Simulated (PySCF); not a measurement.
# C₄H₇BO: runs on many settings

Aim: see how C₄H₇BO (`BC(=C)OC=C`) answers to the choice of functional, basis, grid and SCF options, and what happens with inputs that are wrong on purpose.

The runs use PySCF 2.14.0, with density-fitted response routines of our own; the level of theory stands in each step. All values are computed, except where a source is named. Atoms are numbered from 0 throughout.

**1. The molecule as given**

13 atoms, charge 0, multiplicity 1; geometry from: GFN2-xTB.

Bonds of the start (Å): B0–C1 1.55, C1–C2 1.35, C1–O3 1.38, O3–C4 1.36, C4–C5 1.32, B0–H6 1.17, B0–H7 1.17, C2–H8 1.07, C2–H9 1.08, C4–H10 1.09, C5–H11 1.07, C5–H12 1.08.

**2. Nuclear shieldings: PBE0/pcSseg-1**

Job settings and geometry (Å):

```
{"job": {"kind": "nmr", "xc": "PBE0", "basis": "pcSseg-1"}, "charge": 0, "multiplicity": 1}
B     -1.146101    -1.208399    -0.782159
C     -0.925236     0.214874    -0.215815
C     -1.926698     1.112910    -0.214969
O      0.206455     0.586180     0.475561
C      1.372391    -0.056006     0.220912
C      2.452439     0.145045     0.959702
H     -1.983815    -1.368744    -1.578107
H     -0.543410    -2.122713    -0.372434
H     -2.852672     0.903467    -0.715157
H     -1.842335     2.049107     0.312495
H      1.372273    -0.718961    -0.638598
H      3.377472    -0.345519     0.725876
H      2.434848     0.809244     1.804964
```

Method: GIAO PBE0/pcSseg-1 NMR shielding, non-relativistic, gas phase.

On the command line:

```console
> OMP_NUM_THREADS=1 python probes_run.py task.json out
```

This one command runs all jobs of the session in turn.

Standard output:

```text
coarse grid: 10856 points
cycle   1  E = -256.1872652227  dE =  7.153e-01  |g| = 4.973e-01  |ddm| = 3.120e+00
cycle   2  E = -256.1612235341  dE =  2.604e-02  |g| = 6.310e-01  |ddm| = 7.961e-01
cycle   3  E = -256.2380850349  dE = -7.686e-02  |g| = 8.348e-02  |ddm| = 4.630e-01
cycle   4  E = -256.2395047594  dE = -1.420e-03  |g| = 2.141e-02  |ddm| = 7.535e-02
cycle   5  E = -256.2396052771  dE = -1.005e-04  |g| = 7.903e-03  |ddm| = 2.072e-02
cycle   6  E = -256.2396188867  dE = -1.361e-05  |g| = 2.916e-03  |ddm| = 7.591e-03
cycle   7  E = -256.2396209603  dE = -2.074e-06  |g| = 6.210e-04  |ddm| = 2.663e-03
final grid: 104856 points
cycle   8  E = -256.2851042309  dE = -2.549e-05  |g| = 1.055e-02  |ddm| = 2.221e-02
cycle   9  E = -256.2850811866  dE =  2.304e-05  |g| = 1.567e-02  |ddm| = 1.535e-02
cycle  10  E = -256.2851255006  dE = -4.431e-05  |g| = 2.061e-03  |ddm| = 9.679e-03
cycle  11  E = -256.2851265191  dE = -1.019e-06  |g| = 4.127e-04  |ddm| = 2.056e-03
cycle  12  E = -256.2851265571  dE = -3.798e-08  |g| = 1.258e-04  |ddm| = 3.732e-04
cycle  13  E = -256.2851265610  dE = -3.879e-09  |g| = 3.191e-05  |ddm| = 1.149e-04
cycle  14  E = -256.2851265613  dE = -2.804e-10  |g| = 1.052e-05  |ddm| = 3.616e-05
converged SCF energy = -256.2851265613

GIAO shielding tensors (ppm)
atom      isotropic    diamagn.    paramagn.     s11        s22        s33       span
  0 B       29.655     194.820    -165.165    -26.477    -13.492    128.933    155.410
  1 C        4.008     253.986    -249.979   -103.202     15.100    100.124    203.326
  2 C       53.965     255.132    -201.166    -46.217     54.099    154.013    200.230
  3 O      122.041     399.798    -277.757     50.719     79.203    236.200    185.481
  4 C       28.934     255.700    -226.766    -76.294     67.000     96.097    172.391
  5 C       90.687     254.953    -164.266     -9.582    116.334    165.309    174.890
  6 H       24.971      30.316      -5.345     19.182     27.255     28.477      9.295
  7 H       24.581      30.469      -5.888     18.155     26.668     28.921     10.766
  8 H       25.965      29.930      -3.965     23.498     25.608     28.789      5.291
  9 H       25.521      30.957      -5.436     22.228     25.193     29.144      6.916
 10 H       25.038      32.578      -7.540     23.479     23.771     27.865      4.385
 11 H       27.270      29.374      -2.103     25.337     26.358     30.116      4.778
 12 H       26.815      31.154      -4.339     24.345     25.402     30.697      6.353
```

Run time: 18 s. Hardware: 1 thread of Intel Xeon Platinum 8488C, shared host; peak memory 0.68 GiB.

The references, computed at this level on geometries of the same kind, shield at (ppm): 1H TMS 31.72, 13C TMS 186.9, 17O H2O 336.1, 11B BF3·OEt2 100.1. Their shielding less the atom's gives the shift. The references are single molecules in the gas phase, so shifts against H2O, NH3, PH3, H3PO4 or CFCl3 are not on the usual liquid scales and can be off by tens of ppm. Atoms listed in one row are averaged.

```
 atoms                                                  environment  σ (ppm)  δ (ppm)  δ scaled to CDCl3
    C1                                 alkene carbon bearing oxygen      4.0    182.9              176.6
    C4                                 alkene carbon bearing oxygen     28.9    158.0              152.3
    C2                β carbon of an enol-ether or enamine type C=C     54.0    133.0              127.9
    C5                β carbon of an enol-ether or enamine type C=C     90.7     96.2               92.0
H6, H7                              hydrogen on a boron bonded to C    24.78     6.94                  –
   H10                  hydrogen on an alkene carbon bearing oxygen    25.04     6.68               6.40
    H9  hydrogen on a β carbon of an enol-ether or enamine type C=C    25.52     6.20               5.95
    H8  hydrogen on a β carbon of an enol-ether or enamine type C=C    25.96     5.75               5.53
   H12  hydrogen on a β carbon of an enol-ether or enamine type C=C    26.81     4.90               4.73
   H11  hydrogen on a β carbon of an enol-ether or enamine type C=C    27.27     4.45               4.30
    B0                                       boron bonded to C, 2 H     29.7     70.4                  –
    O3                                                 ether oxygen    122.0    214.0                  –
```

The scaled column applies a straight-line fit of computed shieldings to shifts measured in CDCl3 (root-mean-square error 0.16 ppm for H, 1.9 ppm for C).

The run also stored atomic charges by several schemes (e):

```
atoms  Mulliken    IAO  Hirshfeld  ESP fit
   B0      0.15  -0.02       0.12     0.25
   C1     -0.08   0.07       0.00     0.14
   C2     -0.13  -0.28      -0.08    -0.48
   O3     -0.42  -0.29      -0.09    -0.18
   C4      0.07   0.06       0.03     0.07
   C5     -0.22  -0.38      -0.14    -0.59
```

Mayer bond orders: B0–C1 1.02, C1–C2 1.82, C1–O3 0.94, O3–C4 0.98, C4–C5 1.95.

Orbitals, density, ELF and potential are computed afterwards from the orbital file.

Frontier orbitals at PBE0/pcSseg-1, with the share of their density that lies nearest to each atom:

```
orbital  energy (eV)                                   lies on
   HOMO        -6.58  C5 29 %; O3 24 %; C2, C4 about 13 % each
   LUMO        -2.28   B0 40 %; C2 20 %; H6, H7 about 9 % each
```

ELF in a plane through or near 10 of the atoms.

Ten even steps from '0' (0.00) to '9' (1.00):
```
0000000000000000000000000000
0000000000000000000000000000
0000000000000000000000000000
0000000000000000377200000000
0000000000000002999920000000
0000003520002100999820000000
0000038981037730598656300000
0000038982048861435699910000
0000016865256674772899930000
0000578448358681664499700000
0002999758125236561001000000
0002999724785028645640000000
0000588202784033348997100000
0000011000450188139999200000
0000000000000599759998000000
0000000000000598525883000000
0000000000000033100000000000
0000000000000000000000000000
0000000000000000000000000000
0000000000000000000000000000
```
The map spans 12.1 Å across and 9.6 Å up, centred on the molecule. Atoms in the plane (x, y in Å): B0 (1.3, -1.3), C1 (1.0, 0.2), C2 (1.9, 1.1), O3 (-0.3, 0.7), C4 (-1.4, -0.1), C5 (-2.6, 0.3), H6 (2.3, -1.7), H8 (3.0, 0.8), H9 (1.7, 2.2), H11 (-3.4, -0.4).

On the surface of density 0.002 e/bohr³ the electrostatic potential runs from -1.01 V near O3 to 1.30 V near B0.

**3. TDDFT and polarisability: PBE0/def2-SVPD**

Settings changed since step 2:

```diff
@@ -1,2 +1,2 @@
-{"job": {"kind": "nmr", "xc": "PBE0", "basis": "pcSseg-1"}, "charge": 0, "multiplicity": 1}
+{"job": {"kind": "uv", "xc": "PBE0", "basis": "def2-SVPD", "nstates": 6, "ntriplets": 2}, "charge": 0, "multiplicity": 1}
 B     -1.146101    -1.208399    -0.782159
```

Method: TDDFT PBE0/def2-SVPD, vertical, gas phase, core orbitals frozen in the response.

Standard output:

```text
coarse grid: 10856 points
cycle   1  E = -256.0456790585  dE =  6.642e-01  |g| = 4.700e-01  |ddm| = 5.513e+00
cycle   2  E = -256.0191550879  dE =  2.652e-02  |g| = 6.052e-01  |ddm| = 1.527e+00
cycle   3  E = -256.0936309343  dE = -7.448e-02  |g| = 7.902e-02  |ddm| = 7.714e-01
cycle   4  E = -256.0949477521  dE = -1.317e-03  |g| = 2.196e-02  |ddm| = 1.413e-01
cycle   5  E = -256.0950566618  dE = -1.089e-04  |g| = 8.362e-03  |ddm| = 4.213e-02
cycle   6  E = -256.0950726503  dE = -1.599e-05  |g| = 2.843e-03  |ddm| = 1.360e-02
cycle   7  E = -256.0950746455  dE = -1.995e-06  |g| = 6.784e-04  |ddm| = 4.515e-03
final grid: 104856 points
cycle   8  E = -256.1397919035  dE = -2.659e-05  |g| = 9.471e-03  |ddm| = 1.158e-01
cycle   9  E = -256.1397733966  dE =  1.851e-05  |g| = 1.390e-02  |ddm| = 2.760e-02
cycle  10  E = -256.1398105064  dE = -3.711e-05  |g| = 1.897e-03  |ddm| = 1.593e-02
cycle  11  E = -256.1398114035  dE = -8.971e-07  |g| = 3.691e-04  |ddm| = 2.853e-03
cycle  12  E = -256.1398114352  dE = -3.173e-08  |g| = 1.135e-04  |ddm| = 6.095e-04
cycle  13  E = -256.1398114384  dE = -3.132e-09  |g| = 3.200e-05  |ddm| = 2.451e-04
cycle  14  E = -256.1398114387  dE = -2.983e-10  |g| = 9.996e-06  |ddm| = 7.757e-05
converged SCF energy = -256.1398114387

Static polarisability (au): isotropic 73.007, principal 47.286 72.329 99.408

Singlet excitations
state   eV       nm        f      main configurations
  1   3.4656    357.8   0.03615   H->L 0.98
  2   5.2459    236.3   0.10104   H-1->L 0.83
  3   5.5160    224.8   0.00450   H-2->L 0.85, H-3->L 0.09
  4   5.8919    210.4   0.02103   H-3->L 0.83
  5   6.2695    197.8   0.41123   H->L+1 0.81
  6   6.3801    194.3   0.10225   H->L+2 0.88

Triplet excitations (Tamm-Dancoff, eV): 2.5386 4.1657
```

Run time: 22 s. Hardware: 1 thread of Intel Xeon Platinum 8488C, shared host; peak memory 0.76 GiB.

The orbitals next to the gap, with their largest atomic shares:

```
orbital     eV                      atoms
 HOMO−3  -9.92  B0 40 %, H6 24 %, H7 15 %
 HOMO−2  -9.50  O3 24 %, B0 21 %, C1 18 %
 HOMO−1  -8.39  C1 24 %, C2 22 %, C4 14 %
   HOMO  -6.63  C5 28 %, O3 24 %, C4 17 %
   LUMO  -2.30  B0 39 %, C2 22 %, C1 16 %
 LUMO+1   0.35   C4 28 %, C5 26 %, C1 8 %
 LUMO+2   0.71   B0 48 %, C2 11 %, H8 6 %
```

With each of the 6 states as a Gaussian band of 0.4 eV half-width at 1/e, the curve within the window shown has maxima at 358 nm (ε 1,500), 235 nm (ε 4,300), 198 nm (ε 21,000) L/(mol cm). Beyond the last state computed it falls off for lack of states. The curve at chosen wavelengths:

| nm | ε (L/mol/cm) |
| --- | --- |
| 186 | 8182 |
| 196 | 20507 |
| 206 | 14449 |
| 216 | 5156 |
| 226 | 3697 |
| 235 | 4309 |
| 245 | 3430 |
| 255 | 1704 |
| 265 | 578 |
| 275 | 147 |
| 285 | 39 |
| 295 | 51 |
| 305 | 150 |
| 314 | 331 |
| 324 | 634 |
| 334 | 988 |
| 344 | 1289 |
| 354 | 1449 |
| 364 | 1436 |
| 374 | 1279 |
| 384 | 1041 |
| 393 | 810 |
| 403 | 577 |
| 413 | 389 |
| 423 | 250 |
| 433 | 155 |

Leading natural transition orbitals of singlet state 5: the hole lies on O3 29 %; C5 23 %; C2 16 %; the particle on C1, C4 about 16 % each; C5 13 %; H10 12 %.

Leading natural transition orbitals of singlet state 1: the hole lies on C5 33 %; O3 25 %; C4 17 %; the particle on B0 41 %; C2 17 %; H6, H7 about 10 % each.

Further results of this job:

```
           property  computed
  dipole moment (D)      0.76
polarisability (Å³)     10.82
 HOMO–LUMO gap (eV)      4.34
      −ε(HOMO) (eV)      6.63
```

(Continued in part 2 of 2.)
